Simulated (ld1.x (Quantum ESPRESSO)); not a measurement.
**Pseudopotential generation for ytterbium: TM, PBEsol**

Do these settings give a usable potential? It is generated, then checked for transferability, scattering, ghosts and hardness.

Method: ld1.x (Quantum ESPRESSO) 7.5, PBEsol, scalar-relativistic.

**1. The atom and the settings**

Typed settings, in words:

```
element                 : ytterbium (Yb, Z = 70)
type                    : norm-conserving Troullier–Martins (Kleinman–Bylander form)
frozen core             : [Xe]
valence charge          : 16
reference configuration : 4f14 5d0 6s0 6p0 (charge +2)
partial waves           : 6s (bound, empty): rc 3.05 bohr; 6p (bound, empty): rc 3.30 bohr; 5d (bound, empty): rc 2.30 bohr; 4f (bound): rc 0.65 bohr
local potential         : all-electron potential smoothed inside 1.10 bohr (lloc = -1)
core correction         : Bessel-smoothed model core inside 0.65 bohr
```

The outer shells as boxes (Hund's rule for the drawing; the calculation is spin-unpolarised):

```
[Xe] core
4f [↑↓][↑↓][↑↓][↑↓][↑↓][↑↓][↑↓]
5d [  ][  ][  ][  ][  ]
6s [  ]
6p [  ][  ][  ]
```

The nodes and maxima of the atom's own shells, from an earlier all-electron run, set the scale for the radii.

All-electron outer shells of the reference configuration (PBEsol, scalar-relativistic, ld1.x):

```json
{"shell": "5s", "level (eV)": "-69.77", "outermost node (bohr)": "0.58", "outermost maximum (bohr)": "1.07"}
{"shell": "5p", "level (eV)": "-42.19", "outermost node (bohr)": "0.62", "outermost maximum (bohr)": "1.24"}
{"shell": "4f", "level (eV)": "-17.66", "outermost node (bohr)": "–", "outermost maximum (bohr)": "0.49"}
{"shell": "6s", "level (eV)": "-15.06", "outermost node (bohr)": "1.45", "outermost maximum (bohr)": "2.90"}
{"shell": "5d", "level (eV)": "-13.30", "outermost node (bohr)": "0.70", "outermost maximum (bohr)": "1.85"}
{"shell": "6p", "level (eV)": "-10.28", "outermost node (bohr)": "1.75", "outermost maximum (bohr)": "3.63"}
```

**2. Generating the potential**

Input file Yb.in:

```
 &input
   title='Yb', zed=70., rel=1, dft='PBESOL', iswitch=3,
   config='[Xe] 4f14 5d0 6s0 6p0',
   nld=4, rlderiv=3.60, eminld=-3.0, emaxld=5.0, deld=0.02
 /
 &inputp
   pseudotype=2, tm=.true., lloc=-1, rcloc=1.10,
   nlcc=.true., new_core_ps=.true., rcore=0.65,
   file_pseudopw='Yb.UPF', file_wfcaegen='ae.wfc', file_wfcncgen='nc.wfc', file_beta='beta', file_chi='chi'
 /
4
6S  1  0   0.00   0.00  3.05  3.05  0.0
6P  2  1   0.00   0.00  3.30  3.30  0.0
5D  3  2   0.00   0.00  2.30  2.30  0.0
4F  4  3  14.00   0.00  0.65  0.65  0.0
 &test
   configts(1)='4f14 5d0 6s0 6p0'
 /
```

On the command line:

```sh
$ ld1.x < Yb.in > Yb.out
```

Output in Yb.out (without the banner and most projector matrices):

```text
     Program LD1 v.7.5
     --------------------------- All-electron run ----------------------------

     Yb
     scalar relativistic calculation

     atomic number is 70.00
     dft =PBESOL   lsd =0 sic =0 latt =0  beta=0.20 tr2=1.0E-14
     Exchange-correlation= PBESOL
                           (   1   4  10   8   0   0   0)
     mesh =1269 r(mesh) =  99.63413 a.u. xmin = -7.00 dx = 0.01250
     1 Ry =  13.60569312 eV, c = 137.03599908

     n l     nl                  e(Ry)          e(Ha)          e(eV)
     1 0     1S 1( 2.00)     -4500.8211     -2250.4106    -61236.7907
     2 0     2S 1( 2.00)      -763.4606      -381.7303    -10387.4113
     2 1     2P 1( 6.00)      -673.0285      -336.5142     -9157.0187
     3 0     3S 1( 2.00)      -172.8894       -86.4447     -2352.2795
     3 1     3P 1( 6.00)      -145.6350       -72.8175     -1981.4650
     4 0     4S 1( 2.00)       -34.8500       -17.4250      -474.1582
     4 1     4P 1( 6.00)       -25.9053       -12.9527      -352.4598
     3 2     3D 1(10.00)      -112.4545       -56.2273     -1530.0214
     5 0     5S 1( 2.00)        -5.1279        -2.5640       -69.7693
     5 1     5P 1( 6.00)        -3.1008        -1.5504       -42.1886
     4 2     4D 1(10.00)       -14.1390        -7.0695      -192.3707
     4 3     4F 1(14.00)        -1.2981        -0.6490       -17.6615
     5 2     5D 1( 0.00)        -0.9778        -0.4889       -13.3036
     6 0     6S 1( 0.00)        -1.1069        -0.5534       -15.0600
     6 1     6P 1( 0.00)        -0.7559        -0.3780       -10.2849

     final scf error:  5.8E-15 reached in  31 iterations

     Etot =  -28109.503842 Ry,  -14054.751921 Ha, -382449.283110 eV

     Ekin =   30634.787934 Ry,   15317.393967 Ha,  416807.523511 eV
     Encl =  -69135.678975 Ry,  -34567.839488 Ha, -940638.831990 eV
     Eh   =   10967.606887 Ry,    5483.803444 Ha,  149221.893603 eV
     Exc  =    -576.219687 Ry,    -288.109844 Ha,   -7839.868235 eV

     normalization and overlap integrals

     s(1S/1S) =  1.000000  <r> =   0.0197  <r2> =    0.0005  r(max) =   0.0123
     s(2S/2S) =  1.000000  <r> =   0.0833  <r2> =    0.0082  r(max) =   0.0708
     s(2P/2P) =  1.000000  <r> =   0.0742  <r2> =    0.0067  r(max) =   0.0572
     s(3S/3S) =  1.000000  <r> =   0.2168  <r2> =    0.0537  r(max) =   0.1997
     s(3P/3P) =  1.000000  <r> =   0.2163  <r2> =    0.0542  r(max) =   0.1972
     s(4S/4S) =  1.000000  <r> =   0.4880  <r2> =    0.2690  r(max) =   0.4557
     s(4P/4P) =  1.000000  <r> =   0.5185  <r2> =    0.3060  r(max) =   0.4790
     s(3D/3D) =  1.000000  <r> =   0.1961  <r2> =    0.0451  r(max) =   0.1595
     s(5S/5S) =  1.000000  <r> =   1.2071  <r2> =    1.6425  r(max) =   1.0661
     s(5P/5P) =  1.000000  <r> =   1.4392  <r2> =    2.3590  r(max) =   1.2386
     s(4D/4D) =  1.000000  <r> =   0.5603  <r2> =    0.3648  r(max) =   0.4912
     s(4F/4F) =  1.000000  <r> =   0.7797  <r2> =    0.8332  r(max) =   0.4851
     s(5D/5D) =  1.000000  <r> =   2.4070  <r2> =    6.8577  r(max) =   1.8478
     s(6S/6S) =  1.000000  <r> =   3.2312  <r2> =   11.6955  r(max) =   2.8980
     s(6P/6P) =  1.000000  <r> =   4.0603  <r2> =   18.4931  r(max) =   3.6292

     ------------------------ End of All-electron run ------------------------

     --------------------- Generating NC pseudopotential ---------------------

      Generating local potential from pseudized AE potential:
      Matching radius rcloc =   1.1000

      Local pseudo, rcloc= 1.107 Estimated cut-off energy=    19.95 Ry

      Computing core charge for nlcc:

       r > 0.65 : true rho core
      Core charge pseudized with two Bessel functions
      Integrated core pseudo-charge :  35.71

      Wfc   6S  rcut= 3.085  Using Troullier-Martins method

      Wfc   6P  rcut= 3.325  Using Troullier-Martins method

      Wfc   5D  rcut= 2.285  Using Troullier-Martins method

      Wfc   4F  rcut= 0.655  Using Troullier-Martins method

     ------------------- End of pseudopotential generation -------------------

     [... the all-electron block is printed once more ...]


     Computing logarithmic derivative in   3.60663
     Computing logarithmic derivative in   3.60663
     Computing the partial wave expansion
     R is outside the sphere for l=    0 j= 0.00
     R is outside the sphere for l=    1 j= 0.00
     R is outside the sphere for l=    2 j= 0.00
     R is outside the sphere for l=    3 j= 0.00

     ---------------------- Testing the pseudopotential ----------------------

     Yb
     scalar relativistic calculation

     atomic number is 70.00   valence charge is 16.00
     dft =PBESOL   lsd =0 sic =0 latt =0  beta=0.20 tr2=1.0E-14
     mesh =1269 r(mesh) =  99.63413 xmin = -7.00 dx = 0.01250

     n l     nl             e AE (Ry)        e PS (Ry)    De AE-PS (Ry)
     4 3     4F   1(14.00)       -1.29810       -1.29710       -0.00100
     3 2     5D   1( 0.00)       -0.97780       -0.97780       -0.00000
     1 0     6S   1( 0.00)       -1.10689       -1.10689        0.00000
     2 1     6P   1( 0.00)       -0.75592       -0.75592       -0.00000

     eps = 5.1E-15  iter = 14

     Etot =  -28109.503842 Ry,  -14054.751921 Ha, -382449.283110 eV
     Etotps =  -383.982978 Ry,    -191.991489 Ha,   -5224.354567 eV

     Ekin =     685.583423 Ry,     342.791711 Ha,    9327.837662 eV
     Encl =    -753.007678 Ry,    -376.503839 Ha,  -10245.191387 eV
     Ehrt =     237.682646 Ry,     118.841323 Ha,    3233.837142 eV
     Ecxc =    -188.222349 Ry,     -94.111174 Ha,   -2560.895515 eV
     (Ecc =    -131.268075 Ry,     -65.634037 Ha,   -1785.993144 eV)
     Epseu=    -366.019020 Ry,    -183.009510 Ha,   -4979.942469 eV

     ---------------------- End of pseudopotential test ----------------------
```

Run time: 3.6 s. Hardware: 1 thread of Neoverse-V2, shared host. This counts the later configuration tests of the new file too.

All-electron and pseudo partial waves u(r) = r·R(r), from the program's wave files:

```tsv
r (bohr)	6p AE	6p PS	6s AE	6s PS
0.165	-0.1072	0.0022	-0.1351	0.0138
0.330	0.1244	0.0086	0.1669	0.0286
0.495	0.1197	0.0193	0.1067	0.0454
0.660	-0.0540	0.0339	-0.1429	0.0653
0.825	-0.2033	0.0523	-0.2985	0.0897
0.990	-0.2751	0.0741	-0.3181	0.1198
1.155	-0.2765	0.0992	-0.2408	0.1569
1.320	-0.2285	0.1272	-0.1121	0.2022
1.485	-0.1506	0.1581	0.0347	0.2559
1.650	-0.0576	0.1918	0.1783	0.3171
1.815	0.0400	0.2283	0.3069	0.3834
1.980	0.1354	0.2675	0.4150	0.4507
2.145	0.2242	0.3093	0.5007	0.5139
2.310	0.3037	0.3531	0.5646	0.5679
2.475	0.3729	0.3978	0.6086	0.6089
2.640	0.4312	0.4415	0.6353	0.6352
2.805	0.4787	0.4819	0.6473	0.6473
2.970	0.5161	0.5166	0.6471	0.6471
3.135	0.5436	0.5437	0.6367	0.6367
3.300	0.5623	0.5623	0.6185	0.6185
3.465	0.5728	0.5728	0.5941	0.5941
3.630	0.5762	0.5762	0.5653	0.5653
3.795	0.5732	0.5732	0.5332	0.5332
3.960	0.5649	0.5649	0.4993	0.4993
4.125	0.5521	0.5521	0.4645	0.4645
4.290	0.5358	0.5358	0.4296	0.4296
```

(Continued in part 2 of 2.)
